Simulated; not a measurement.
# CoPb2TeO6: the cost of one run

Program: an electronic-structure code. These are calculated values, not measurements.

### Step 1. The system as given

The structure is trigonal, space group R-3 (No. 148). The conventional cell has a = 5.678 Å, b = 5.678 Å, c = 13.855 Å, α = 90.00°, β = 90.00°, γ = 120.00°. Around Co (site symmetry -3) lie 6 O at 2.14 Å. Around Te (site symmetry -3) lie 6 O at 1.94 Å. Pb (site symmetry 3) has 9 O at 2.48 to 2.88 Å as nearest neighbours. O (site symmetry 1) has 1 Te at 1.94 Å and 1 Co at 2.14 Å and 1 Pb at 2.48 Å as nearest neighbours.

As a file:

```
Co Te Pb O
1.0
     2.83910    1.63916    4.61840
    -2.83910    1.63916    4.61840
     0.00000   -3.27831    4.61840
Co Te Pb O
1 1 2 6
Cartesian
  2.8391 1.6392 4.6184
  0.0000 0.0000 6.9276
  0.0000 0.0000 3.4688
  0.0000 0.0000 10.3864
  -0.3625 1.5486 8.0388
  -1.1598 -1.0883 8.0388
  1.5224 -0.4603 8.0388
  0.3625 -1.5486 5.8164
  1.1598 1.0883 5.8164
  -1.5224 0.4603 5.8164
```

Starting moments: Co 3.00 μB.

### Step 2. First run, at the start cell

input.yaml reads:

```yaml
crystal:
  lattice:
    - [2.8391, 1.63915515, 4.6184]
    - [-2.8391, 1.63915515, 4.6184]
    - [0.0, -3.2783103, 4.6184]
  atoms:
    - { symbol: Co, position: [1.0, 0.0, 0.0], spin: 3.0 }
    - { symbol: Te, position: [0.5, 0.5, 0.5] }
    - { symbol: Pb, position: [0.250358, 0.250358, 0.250358] }
    - { symbol: Pb, position: [0.749642, 0.749642, 0.749642] }
    - { symbol: O, position: [0.673808, 0.801503, 0.265281] }
    - { symbol: O, position: [0.265281, 0.673808, 0.801503] }
    - { symbol: O, position: [0.801503, 0.265281, 0.673808] }
    - { symbol: O, position: [0.326192, 0.198497, 0.734719] }
    - { symbol: O, position: [0.734719, 0.326192, 0.198497] }
    - { symbol: O, position: [0.198497, 0.734719, 0.326192] }
basis:
  ecutwfc: 420
  ecutrho_ratio: 4
kpoints:
  mp_grid: { grid: [4, 4, 4] }
hamiltonian:
  xc: pbe
scf:
  occupations: { method: gaussian, width: 0.05 }
output:
  forces: true
  stress: true
  eigenvalues: true
  populations: true
magnetization:
  spin_polarized: true
relax:
  f_tol: 0.03
  max_steps: 60
  cell: { stress_tol: 0.3 }
```

Started as:

```console
$ dft run input.yaml --threads 8 --pin off --max-ram 22528MiB --backend cpu --events-out ev --progress --plain --runs-dir out
```

Q: Estimate wall time and peak memory on 8 threads of Intel Xeon Platinum 8259CL at 2.50GHz (Skylake/Cascade Lake), shared host.

About 22 s, with a peak of 0.94 GiB.
